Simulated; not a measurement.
# MgMo: one candidate structure

Aim: relax MgMo from this start, caesium chloride type (Pm-3m, No. 221), and see where it ends.

Method: DFT PBE, scalar-relativistic, plane waves, PAW.

### 1 The structure to begin with

It takes space group Pm-3m (No. 221, cubic). The conventional cell has a = 3.248 Å, b = 3.248 Å, c = 3.248 Å, α = 90.00°, β = 90.00°, γ = 90.00°. Mg (site symmetry m-3m) has 8 Mo at 2.81 Å as nearest neighbours. Mo (site symmetry m-3m) is surrounded by 8 Mg at 2.81 Å.

Coordinates:

```cif
data_structure
_symmetry_space_group_name_H-M 'Pm-3m'
_symmetry_Int_Tables_number 221
_cell_length_a 3.2483
_cell_length_b 3.2483
_cell_length_c 3.2483
_cell_angle_alpha 90.000
_cell_angle_beta 90.000
_cell_angle_gamma 90.000
_cell_volume 34.28
loop_
_atom_site_label
_atom_site_type_symbol
_atom_site_symmetry_multiplicity
_atom_site_Wyckoff_symbol
_atom_site_fract_x
_atom_site_fract_y
_atom_site_fract_z
_atom_site_occupancy
Mg1 Mg 1 a 0.00000 0.00000 0.00000 1
Mo1 Mo 1 b 0.50000 0.50000 0.50000 1
```

### 2 Quick check of gap, pressure and forces

input.yaml reads:

```yaml
crystal:
  lattice:
    - [3.2483253889, 0.0, 0.0]
    - [0.0, 3.2483253889, 0.0]
    - [0.0, 0.0, 3.2483253889]
  atoms:
    - { symbol: Mg, position: [0.0, 0.0, 0.0] }
    - { symbol: Mo, position: [0.5, 0.5, 0.5] }
basis:
  ecutwfc: 420
kpoints:
  mp_grid: { grid: [6, 6, 6] }
hamiltonian:
  xc: pbe
scf:
  occupations: { method: gaussian, width: 0.1 }
  lower_state_search: "off"
output:
  forces: true
  stress: true
  eigenvalues: true
```

On the command line:

```bash
> dft run input.yaml --threads 1 --pin off --max-ram 2560MiB --backend cpu --events-out ev --progress --plain --runs-dir out
```

Output (excerpt; [...] marks lines left out):

```text
[...]
SCF converged after 6 iterations
Free energy (F): -6878.071979 eV
[...]
E sigma→0 (E₀):  -6878.061879 eV
Entropy (-TS):   -0.020199 eV (-10.100 meV/atom)
Fermi energy:    13.084711 eV
[...]
--- Forces (eV/Å), atoms counted from 1 ---
  atom   1  Mg    -0.00000000     0.00000000     0.00000000
  atom   2  Mo     0.00000000     0.00000000     0.00000000
[...]
--- Stress (GPa, compression-positive) ---
       -0.288253       0.000000      -0.000000
        0.000000      -0.288253       0.000000
       -0.000000       0.000000      -0.288253
  P = ⅓ Tr σ = -0.2883 GPa (-2.883 kbar)
--- Band table (eV; the first three rows and the last of 20) ---
  k-point 0: bands = ["-61.2771", "-47.6516", "-28.0280", "-28.0280", "-28.0280", "-21.6424", "-21.6424", "-21.6424", "6.0111", "10.6678", "10.6678", "14.2036", "14.2036", "14.2036", "19.9846", "19.9846"]
[...]
```

It took 0.46 s on 1 thread of Intel Xeon 6975P-C (Granite Rapids), shared host; peak memory 0.3 GiB.

The probe gives pressure -0.3 GPa, largest force 0.00 eV/Å, gap on this mesh none (metal). By this gap the next run takes a mesh of 18×18×18.

### 3 Relaxing cell and atoms

input.yaml: that of step 2 with these lines changed.

```diff
@@ -11,3 +11,3 @@
 kpoints:
-  mp_grid: { grid: [6, 6, 6] }
+  mp_grid: { grid: [18, 18, 18] }
 hamiltonian:
@@ -16,3 +16,2 @@
   occupations: { method: gaussian, width: 0.1 }
-  lower_state_search: "off"
 output:
@@ -21 +20,10 @@
   eigenvalues: true
+  write_density: true
+  write_potential: true
+  elf: true
+  volumetric_format: npy
+relax:
+  adjacent_minimum: "off"
+  f_tol: 0.01
+  max_steps: 80
+  cell: { stress_tol: 0.05 }
```

On the command line:

```bash
> dft run input.yaml --threads 1 --pin off --max-ram 2560MiB --backend cpu --events-out ev --progress --plain --runs-dir out
```

Output:

```text
Warning: RAYON_NUM_THREADS=1 ignored (pool sized by the plan → 1); use --threads N
Engine: dft, x86_64-unknown-linux-gnu
Pseudopotentials: kind: paw
Pseudopotential: Mg, paw, valence charge 10, recommended cutoff 420 eV (normal), Mg.paw
Pseudopotential: Mo, paw, valence charge 14, recommended cutoff 420 eV (normal), Mo.paw
Functional definition: PBE
  parameter kappa = 0.804
  parameter beta = 0.06672455060314922
  exchange = pbe_x(kappa = kappa, mu = beta*pi^2/3)
  correlation = pbe_c(beta = beta)
Crystal: 2 atoms, lattice volume = 34.275 Å³
Basis set: ecut = 420 eV, 691 PW (Γ), exchange–correlation on 48×48×48 points (8 copies of the dense FFT grid, shifted against one another)
Bands: 16, of which v1, the nominal top of the filled ones, is band 12 counted from 1 (11 counted from 0)
Symmetry: 48 space group operations
Space group: Pm-3m (ITA 221), of the structure as read, at distance tolerance 3.2e-5 Å
k-points: 220 of 5832
Non-local potential: Mg, projectors of the file, l = 0: 3, l = 1: 2, l = 2: 1
Non-local potential: Mo, projectors of the file, l = 0: 3, l = 1: 2, l = 2: 2, l = 3: 1
PAW form: soft (Blöchl's): semilocal exchange-correlation on the pseudo side does not see the compensation charge
PAW one-centre angular grid: Mg, 110 points (default); XC on 64 Gauss nodes
PAW one-centre angular grid: Mo, 590 points (default); XC on 64 Gauss nodes
Initial density: superposition of atomic densities (neutral atoms: chi_scale 0, normalization atom), corrected by the library's trained network
Initial wavefunctions: pseudopotential atomic-orbital guess
Functional: x = pbe(κ = 0.804, μ = 0.2195149727645171), c = pbe(β = 0.06672455060314922)
SCF iter   1: F=—  HF=-6878.112353 eV  |F-HF|=—  |Δ(HF+E_count)|=         —  Δρ=2.72e-3  dr2=2.67e-3  ethr=1.77e-3  ⟨swp⟩=5.0  Hψ=17408  notcnv=0
preconditioner: auto → none  [metal: Δε(μ)=0.003 eV  Ē_g=5.135 eV  σ=0.100 eV  W_gap=0.02  n_scr=6 (ndim 8)  ℏωp=17.9 eV  f_vac=0.000  D(μ)=3.39/eV (n_scr^D=32)  sad-step TF]
SCF iter   2: F=—  HF=-6878.111933 eV  |F-HF|=—  |Δ(HF+E_count)|=   4.19e-4  Δρ=1.79e-3  dr2=1.49e-3  ethr=1.11e-5  ⟨swp⟩=1.4  Hψ=5532  notcnv=0
SCF iter   3: F=—  HF=-6878.111617 eV  |F-HF|=—  |Δ(HF+E_count)|=   3.16e-4  Δρ=2.96e-4  dr2=1.28e-5  ethr=6.21e-6  ⟨swp⟩=2.0  Hψ=4292  notcnv=0
SCF iter   4: F=—  HF=-6878.111565 eV  |F-HF|=—  |Δ(HF+E_count)|=   5.20e-5  Δρ=7.48e-5  dr2=1.61e-6  ethr=5.32e-8  ⟨swp⟩=2.0  Hψ=6172  notcnv=0
iter 5 did not close the SCF: its close was put off for the readings that it lacked (scf_convergence_deferred on its scf_iter line)
SCF iter   5: F=-6878.111565 eV  HF=-6878.111565 eV  |F-HF|=4.80e-8  |Δ(HF+E_count)|=   5.40e-7  Δρ=1.38e-5  dr2=4.62e-8  ethr=6.69e-9  ⟨swp⟩=2.0  Hψ=6130  notcnv=0
SCF iter   6: F=-6878.111565 eV  HF=-6878.111565 eV  |F-HF|=2.57e-9  |Δ(HF+E_count)|=   2.18e-8  Δρ=3.80e-6  dr2=3.19e-9  ethr=1.93e-10  ⟨swp⟩=6.4  Hψ=20406  notcnv=0
SCF 1 converged in 6 iterations: F = -6878.111565 eV  dr2 = 3.19e-9
relax step   1: F+E_penalty+E_count = -6878.11156478 eV  Δ(F+E_penalty+E_count) = +0.000e0 eV  max|allowed force component| = 2.248e-29 eV/Å  Δτ_max = 0.0000 Å  P = -0.589 GPa  Ω = 34.275 Å³  (6 SCF iters, dr2 threshold 1.00e-7 eV, accepted)
Crystal: 2 atoms, lattice volume = 33.923 Å³
Initial density: handed on by an earlier stage of this run
Initial wavefunctions: those handed on with the density
iter 1 solved again at ethr=2.02e-6 eV; its pass at ethr=3.10e-3 eV (dr2=4.84e-4 eV) is discarded
SCF iter   1: F=—  HF=-6878.111810 eV  |F-HF|=—  |Δ(HF+E_count)|=         —  Δρ=8.87e-4  dr2=4.78e-4  ethr=2.02e-6  ⟨swp⟩=3.0  Hψ=20498  notcnv=0
preconditioner: auto → none  [metal: Δε(μ)=0.002 eV  Ē_g=5.193 eV  σ=0.100 eV  W_gap=0.01  n_scr=6 (ndim 8)  ℏωp=18.0 eV  f_vac=0.000  D(μ)=3.35/eV (n_scr^D=32)]
SCF iter   2: F=—  HF=-6878.111704 eV  |F-HF|=—  |Δ(HF+E_count)|=   1.06e-4  Δρ=3.07e-4  dr2=4.45e-5  ethr=1.99e-6  ⟨swp⟩=2.0  Hψ=4027  notcnv=0
SCF iter   3: F=—  HF=-6878.111654 eV  |F-HF|=—  |Δ(HF+E_count)|=   5.01e-5  Δρ=5.38e-5  dr2=8.57e-7  ethr=1.86e-7  ⟨swp⟩=2.0  Hψ=4171  notcnv=0
iter 4 did not close the SCF: its close was put off for the readings that it lacked (scf_convergence_deferred on its scf_iter line)
SCF iter   4: F=-6878.111654 eV  HF=-6878.111654 eV  |F-HF|=6.15e-9  |Δ(HF+E_count)|=   4.25e-8  Δρ=8.35e-6  dr2=7.39e-9  ethr=3.57e-9  ⟨swp⟩=2.0  Hψ=4536  notcnv=0
iter 5 did not close the SCF: its close was put off for the readings that it lacked (scf_convergence_deferred on its scf_iter line)
SCF iter   5: F=-6878.111654 eV  HF=-6878.111654 eV  |F-HF|=2.05e-10  |Δ(HF+E_count)|=   5.11e-9  Δρ=8.76e-7  dr2=2.34e-10  ethr=3.08e-11  ⟨swp⟩=2.0  Hψ=5114  notcnv=0
SCF iter   6: F=-6878.111654 eV  HF=-6878.111654 eV  |F-HF|=7.28e-12  |Δ(HF+E_count)|=  6.55e-11  Δρ=1.96e-7  dr2=9.89e-12  ethr=1.00e-12  ⟨swp⟩=4.9  Hψ=16988  notcnv=0
SCF 2 converged in 6 iterations: F = -6878.111654 eV  dr2 = 9.89e-12
relax step   2: F+E_penalty+E_count = -6878.11165375 eV  Δ(F+E_penalty+E_count) = -8.897e-5 eV  max|allowed force component| = 9.425e-30 eV/Å  Δτ_max = 0.0000 Å  P = +0.557 GPa  Ω = 33.923 Å³  energy of the carried Pulay correction = +4.196e-5 eV  (6 SCF iters, dr2 threshold 2.00e-7 eV, accepted)
Crystal: 2 atoms, lattice volume = 34.093 Å³
iter 1 solved again at ethr=4.56e-7 eV; its pass at ethr=3.10e-3 eV (dr2=1.09e-4 eV) is discarded
SCF iter   1: F=—  HF=-6878.111992 eV  |F-HF|=—  |Δ(HF+E_count)|=         —  Δρ=4.28e-4  dr2=1.12e-4  ethr=4.56e-7  ⟨swp⟩=2.9  Hψ=20047  notcnv=0
preconditioner: auto → none  [metal: Δε(μ)=0.004 eV  Ē_g=5.164 eV  σ=0.100 eV  W_gap=0.02  n_scr=6 (ndim 8)  ℏωp=18.0 eV  f_vac=0.000  D(μ)=3.37/eV (n_scr^D=32)]
SCF iter   2: F=—  HF=-6878.111928 eV  |F-HF|=—  |Δ(HF+E_count)|=   6.49e-5  Δρ=1.48e-4  dr2=1.04e-5  ethr=4.56e-7  ⟨swp⟩=2.0  Hψ=4041  notcnv=0
iter 3 did not close the SCF: its close was put off for the readings that it lacked (scf_convergence_deferred on its scf_iter line)
SCF iter   3: F=-6878.111925 eV  HF=-6878.111925 eV  |F-HF|=7.79e-8  |Δ(HF+E_count)|=   2.40e-6  Δρ=2.61e-5  dr2=1.98e-7  ethr=4.32e-8  ⟨swp⟩=2.0  Hψ=4181  notcnv=0
iter 4 did not close the SCF: its close was put off for the readings that it lacked (scf_convergence_deferred on its scf_iter line)
SCF iter   4: F=-6878.111925 eV  HF=-6878.111925 eV  |F-HF|=1.49e-9  |Δ(HF+E_count)|=   6.98e-9  Δρ=4.06e-6  dr2=1.75e-9  ethr=8.25e-10  ⟨swp⟩=2.0  Hψ=4531  notcnv=0
iter 5 did not close the SCF: its close was put off for the readings that it lacked (scf_convergence_deferred on its scf_iter line)
SCF iter   5: F=-6878.111925 eV  HF=-6878.111925 eV  |F-HF|=4.82e-11  |Δ(HF+E_count)|=   1.22e-9  Δρ=4.25e-7  dr2=5.51e-11  ethr=7.30e-12  ⟨swp⟩=2.0  Hψ=5064  notcnv=0
SCF iter   6: F=-6878.111925 eV  HF=-6878.111925 eV  |F-HF|=3.64e-12  |Δ(HF+E_count)|=  1.36e-11  Δρ=9.70e-8  dr2=2.40e-12  ethr=1.00e-12  ⟨swp⟩=5.0  Hψ=15755  notcnv=0
SCF 3 converged in 6 iterations: F = -6878.111925 eV  dr2 = 2.40e-12
relax step   3: F+E_penalty+E_count = -6878.11192518 eV  Δ(F+E_penalty+E_count) = -2.714e-4 eV  max|allowed force component| = 2.748e-29 eV/Å  Δτ_max = 0.0000 Å  P = -0.005 GPa  Ω = 34.093 Å³  energy of the carried Pulay correction = +2.163e-5 eV  (6 SCF iters, dr2 threshold 2.00e-7 eV, accepted)
Initial wavefunctions: pseudopotential atomic-orbital guess (no wavefunctions were taken with the density)
iter 1 solved again at ethr=9.11e-9 eV; its pass at ethr=3.10e-3 eV (dr2=2.19e-6 eV) is discarded
SCF iter   1: F=—  HF=-6878.111942 eV  |F-HF|=—  |Δ(HF+E_count)|=         —  Δρ=7.76e-6  dr2=3.05e-9  ethr=9.11e-9  ⟨swp⟩=4.1  Hψ=27879  notcnv=0
preconditioner: auto → none  [metal: Δε(μ)=0.004 eV  Ē_g=5.165 eV  σ=0.100 eV  W_gap=0.02  n_scr=6 (ndim 8)  ℏωp=18.0 eV  f_vac=0.000  D(μ)=3.37/eV (n_scr^D=32)]
SCF iter   2: F=—  HF=-6878.111902 eV  |F-HF|=—  |Δ(HF+E_count)|=   3.98e-5  Δρ=3.84e-6  dr2=6.77e-10  ethr=1.27e-11  ⟨swp⟩=2.6  Hψ=6489  notcnv=0
SCF iter   3: F=—  HF=-6878.111902 eV  |F-HF|=—  |Δ(HF+E_count)|=  5.67e-10  Δρ=5.36e-7  dr2=4.33e-11  ethr=2.82e-12  ⟨swp⟩=2.1  Hψ=5868  notcnv=0
iter 4 did not close the SCF: its close was put off for the readings that it lacked (scf_convergence_deferred on its scf_iter line)
SCF iter   4: F=-6878.111902 eV  HF=-6878.111902 eV  |F-HF|=1.82e-12  |Δ(HF+E_count)|=  1.27e-11  Δρ=1.51e-7  dr2=5.21e-12  ethr=1.00e-12  ⟨swp⟩=1.0  Hψ=3520  notcnv=0
iter 5 did not close the SCF: its close was put off for the readings that it lacked (scf_convergence_deferred on its scf_iter line)
SCF iter   5: F=-6878.111902 eV  HF=-6878.111902 eV  |F-HF|=1.82e-12  |Δ(HF+E_count)|=    0.00e0  Δρ=2.33e-8  dr2=1.55e-13  ethr=1.00e-12  ⟨swp⟩=1.0  Hψ=3520  notcnv=0
iter 6 did not close the SCF: its close was put off for the readings that it lacked (scf_convergence_deferred on its scf_iter line)
SCF iter   6: F=-6878.111902 eV  HF=-6878.111902 eV  |F-HF|=2.73e-12  |Δ(HF+E_count)|=  9.09e-13  Δρ=3.13e-9  dr2=9.89e-16  ethr=1.00e-12  ⟨swp⟩=1.0  Hψ=3520  notcnv=0
iter 7 did not close the SCF: its close was put off for the readings that it lacked (scf_convergence_deferred on its scf_iter line)
SCF iter   7: F=-6878.111902 eV  HF=-6878.111902 eV  |F-HF|=9.09e-13  |Δ(HF+E_count)|=  9.09e-13  Δρ=4.57e-10  dr2=3.99e-17  ethr=1.00e-12  ⟨swp⟩=1.0  Hψ=3520  notcnv=0
SCF iter   8: F=-6878.111902 eV  HF=-6878.111902 eV  |F-HF|=2.73e-12  |Δ(HF+E_count)|=  1.82e-12  Δρ=1.48e-10  dr2=7.87e-18  ethr=1.00e-12  ⟨swp⟩=2.9  Hψ=9822  notcnv=0
SCF 4 converged in 8 iterations: F = -6878.111902 eV  dr2 = 7.87e-18
relax step   4: F+E_penalty+E_count = -6878.11190196 eV  Δ(F+E_penalty+E_count) = +2.323e-5 eV  max|allowed force component| = 2.616e-29 eV/Å  Δτ_max = 0.0000 Å  P = -0.004 GPa  Ω = 34.093 Å³  stress off target by 4.15e-3 GPa  SCF on the basis re-selected at this cell (its energy is not comparable with the rows above)  (8 SCF iters)
basis re-selected at this cell: Δ(F+E_penalty+E_count) = +2.323e-5 eV, ΔP = +0.000 GPa vs the last step (what re-selecting the basis moved, of the pressure what is left beyond the Pulay correction that the steps carried, after the strain that the cell walked since its last selection, with what the two solves' SCF thresholds leave and, on support functions, any second-order correction that the steps lacked; it is no measure of the basis error at this ecutwfc). This SCF's stress stands 4.15e-3 GPa from its target on what of the cell is left free (relax.cell.stress_tol is 5.00e-2 GPa) and its largest allowed force component is 2.62e-29 eV/Å (relax.f_tol is 1.00e-2 eV/Å): within both
SCF converged after 8 iterations
Free energy (F): -6878.111902 eV
Harris-Foulkes:  -6878.111902 eV  (|F-HF|=2.73e-12)
Internal energy: -6878.095048 eV  (E = F + TS)
E sigma→0 (E₀):  -6878.103475 eV
Entropy (-TS):   -0.016854 eV (-8.427 meV/atom)
Fermi energy:    13.087862 eV
--- Per-component energies (eV) ---
  E_band       = -427.360085
  E_kinetic    = 515.484221
  E_local      = -2384.051600  (includes V_loc(G=0)·N_el)
  E_nonlocal   = 240.172078
  E_hartree    = 817.821809
  E_xc         = -211.339379
  E_vxc        = -264.859090  (∫ρ·V_xc dr)
  E_paw        = -3492.819318  (= ΣΔE_a)
  E_vpaw       = -169.749353  (= ΣTr[D̂ρ^β])
  E_aug_tail   = 0.000041  (compensation charges beyond the density's cutoff)
  E_ewald      = -2363.362900
  E_smearing   = -0.016854  (= −TS)
  E_closure    = -0.000000  (closes the sum)
  Σ components = -6878.111902   (vs F -6878.111902, Δ=0.00e0)
--- Forces (eV/Å), atoms counted from 1 ---
  atom   1  Mg    -0.00000000     0.00000000    -0.00000000
  atom   2  Mo     0.00000000    -0.00000000     0.00000000
  max |Σ_I F_I| component: 4.86e-29 eV/Å
--- Stress (GPa, compression-positive) ---
       -0.004154      -0.000000      -0.000000
       -0.000000      -0.004154      -0.000000
       -0.000000      -0.000000      -0.004154
  P = ⅓ Tr σ = -0.0042 GPa (-0.042 kbar)
--- Band table (eV; the first three rows and the last of 220) ---
  k-point 0: bands = ["-61.2362", "-47.5732", "-27.9874", "-27.9874", "-27.9874", "-21.5604", "-21.5604", "-21.5604", "6.0748", "10.7418", "10.7418", "14.2952", "14.2952", "14.2952", "20.0936", "20.0936"]
  k-point 1: bands = ["-61.2361", "-47.5728", "-27.9878", "-27.9873", "-27.9873", "-21.5663", "-21.5600", "-21.5600", "6.1276", "10.7595", "10.7671", "14.2326", "14.2326", "14.3014", "19.8176", "20.1926"]
  k-point 2: bands = ["-61.2361", "-47.5716", "-27.9890", "-27.9870", "-27.9870", "-21.5836", "-21.5588", "-21.5588", "6.2840", "10.8113", "10.8363", "14.0619", "14.0619", "14.3192", "19.1652", "20.4715"]
  k-point 219: bands = ["-61.2336", "-47.5326", "-27.9994", "-27.9994", "-27.9994", "-21.7120", "-21.7120", "-21.7120", "10.2710", "10.2710", "10.2710", "15.6406", "15.6406", "17.2347", "17.2347", "17.2347"]
--- Relaxed structure (3 steps of the walk, 3 accepted, 1 SCFs on fresh bases) ---
  F+E_penalty+E_count = -6878.11190196 eV   max|allowed force component| = 2.616e-29 eV/Å   (the final SCF, on the basis selected at the relaxed cell)
  cell:  # Å, volume = 34.0931 Å³
    - [3.242567035022114, -9.62964972193618e-35, 2.5679065925163143e-34]
    - [-1.6049416203226964e-34, 3.242567035022114, -6.419766481290786e-35]
    - [2.5679065925163143e-34, -6.419766481290786e-35, 3.242567035022114]
  atoms:
    - { symbol: Mg, position: [-1.4822483232192385e-34, 3.952662195252006e-35, -1.976331097626003e-35] }
    - { symbol: Mo, position: [0.5000000000000001, 0.5000000000000001, 0.5000000000000001] }
```

Run time: 13 s. Hardware: 1 thread of Intel Xeon 6975P-C (Granite Rapids), shared host; peak memory 0.44 GiB.

The steps of the relaxation:

| step | energy from step 1 (eV/cell) | largest force component (eV/Å) | pressure (GPa) | volume (Å³) |
| --- | --- | --- | --- | --- |
| 1 | 0.0000 | 0.0000 | -0.59 | 34.28 |
| 2 | -0.0001 | 0.0000 | 0.56 | 33.92 |
| 3 | -0.0004 | 0.0000 | 0.00 | 34.09 |
| 4 | -0.0003 | 0.0000 | 0.00 | 34.09 |

Step 1 is the start. Step 4 repeats the geometry before it on a plane-wave basis chosen anew for that cell, so its energy need not be comparable with the rows above.

|  | before | after | change |
| --- | --- | --- | --- |
| a (Å) | 3.248 | 3.243 | -0.2 % |
| b (Å) | 3.248 | 3.243 | -0.2 % |
| c (Å) | 3.248 | 3.243 | -0.2 % |
| volume (Å³/atom) | 17.14 | 17.05 | -0.5 % |
| shortest distance (Å) | 2.813 | 2.808 | -0.2 % |
| space group (0.01 Å) | Pm-3m | Pm-3m | same |

Forces and stress were held to the start's 48 operations: a distortion of lower symmetry was not tested.

Density in a lattice plane of the grid's cell (edges 3.24 and 3.24 Å, at 0.000 of the third edge), which holds Mg.

Values in e/Å³, 12 rows by 12 columns:
```
18.46 10.61  2.03  0.23  0.15  0.15  0.15  0.15  0.15  0.23  2.03 10.61
 3.65  2.03  0.46  0.17  0.15  0.16  0.16  0.16  0.15  0.17  0.46  2.03
 0.30  0.23  0.17  0.16  0.16  0.17  0.18  0.17  0.16  0.16  0.17  0.23
 0.15  0.15  0.15  0.16  0.18  0.19  0.20  0.19  0.18  0.16  0.15  0.15
 0.14  0.15  0.16  0.17  0.19  0.21  0.22  0.21  0.19  0.17  0.16  0.15
 0.14  0.15  0.16  0.18  0.20  0.22  0.22  0.22  0.20  0.18  0.16  0.15
 0.14  0.15  0.16  0.17  0.19  0.21  0.22  0.21  0.19  0.17  0.16  0.15
 0.15  0.15  0.15  0.16  0.18  0.19  0.20  0.19  0.18  0.16  0.15  0.15
 0.30  0.23  0.17  0.16  0.16  0.17  0.18  0.17  0.16  0.16  0.17  0.23
 3.65  2.03  0.46  0.17  0.15  0.16  0.16  0.16  0.15  0.17  0.46  2.03
18.46 10.61  2.03  0.23  0.15  0.15  0.15  0.15  0.15  0.23  2.03 10.61
31.41 18.46  3.65  0.30  0.15  0.14  0.14  0.14  0.15  0.30  3.65 18.46
```
Columns run along the first of these edges and rows up along the second, over one cell in 12 and 12 even steps from the bottom left corner. Atoms in the plane (fractional): Mg at (1.00, 1.00).

ELF in the same plane.

Ten even steps from '0' (0.06) to '9' (0.52):
```
346763002589998520036764
677742003699999630024777
776420015799999751002467
443100146899999864100134
100002468999999986420000
000135688999999988653100
334568899988888999886543
778889999888888899998887
999999998888888889999999
999999998888888889999999
999999998888888889999999
778889999888888899998887
334568899988888999886543
000135688999999988653100
100002468999999986420000
443100146899999864100134
776420015799999751002467
677742003699999630024777
346763002589998520036764
235763102589998520136753
```
Columns run along the first of these edges and rows up along the second, over one cell in 24 and 20 even steps from the bottom left corner. Atoms in the plane (fractional): Mg at (1.00, 1.00).

Both are smooth fields of the valence electrons: close to the nuclei they are not physical.

Maxima of ELF outside the ion cores: 0.52 on the Mg–Mg line, 1.5 Å from Mg.

### 4 A further run, with the input changed

input.yaml reads:

```yaml
crystal:
  lattice:
    - [3.242567035, 0.0, 0.0]
    - [0.0, 3.242567035, 0.0]
    - [0.0, 0.0, 3.242567035]
  atoms:
    - { symbol: Mg, position: [0.0, 0.0, 0.0] }
    - { symbol: Mo, position: [0.5, 0.5, 0.5] }
basis:
  ecutwfc: 420
kpoints:
  mp_grid: { grid: [18, 18, 18] }
hamiltonian:
  xc: pbe
  hubbard: { sites: [{ species: Mo, l: d, u_eff: -5.0 }] }
scf:
  occupations: { method: gaussian, width: 0.1 }
  max_iter: 60
output:
  forces: true
  eigenvalues: true
  stress: true
```

On the command line:

```bash
> dft run input.yaml --threads 1 --pin off --max-ram 2560MiB --backend cpu --events-out ev --progress --plain --runs-dir out
```

Output (excerpt; [...] marks lines left out):

```text
Warning: RAYON_NUM_THREADS=1 ignored (pool sized by the plan → 1); use --threads N
Mg: projections on atomic orbitals take those of the free atom [He] 2s2 2p6 3s2, of charge +0.00 (hamiltonian.pseudopotentials.projection_atoms); the dataset's partial waves leave at most 2.0e-8 of an orbital's norm unspanned inside its sphere
[...]
--- Stress (GPa, compression-positive) ---
        1.628581       0.000000       0.000000
        0.000000       1.628581       0.000000
        0.000000       0.000000       1.628581
  P = ⅓ Tr σ = 1.6286 GPa (16.286 kbar)
--- Band table (eV; the first three rows and the last of 220) ---
  k-point 0: bands = ["-61.0976", "-47.7804", "-27.8487", "-27.8487", "-27.8487", "-21.7541", "-21.7541", "-21.7541", "6.0736", "11.2012", "11.2012", "14.4160", "14.4160", "14.4160", "20.0995", "20.0995"]
[...]
Occupation matrices written to <dir>
```

Wall time 5.2 s (1 thread of Intel Xeon 6975P-C (Granite Rapids), shared host); peak memory 0.46 GiB.

### 5 Checking the result

The run converged and reported no error. Convergence says nothing about whether the input makes sense.

In the input, hamiltonian.hubbard.sites is [{species: Mo, l: d, u_eff: -5.0}]. A U of this value distorts the shell's occupations and the levels near the Fermi energy.

To undo it: delete hamiltonian.hubbard.sites.

```tsv
run	ending	energy change	pressure (GPa)	gap (eV)	force (eV/Å)	cycles	time
step 3	converged	0	0.0	0.00	0.00	-	13 s
altered	converged	-3.02 eV/atom (U changed: no physical gain or loss)	1.6	0.00	0.00	8	5.2 s
```

Changing the Hubbard U moves the energy by -3.02 eV/atom, and the pressure goes from 0.0 to 1.6 GPa. The U term adds an energy of its own, so the shift says nothing about which run is better.

(Part 1 of 3 ends here.)
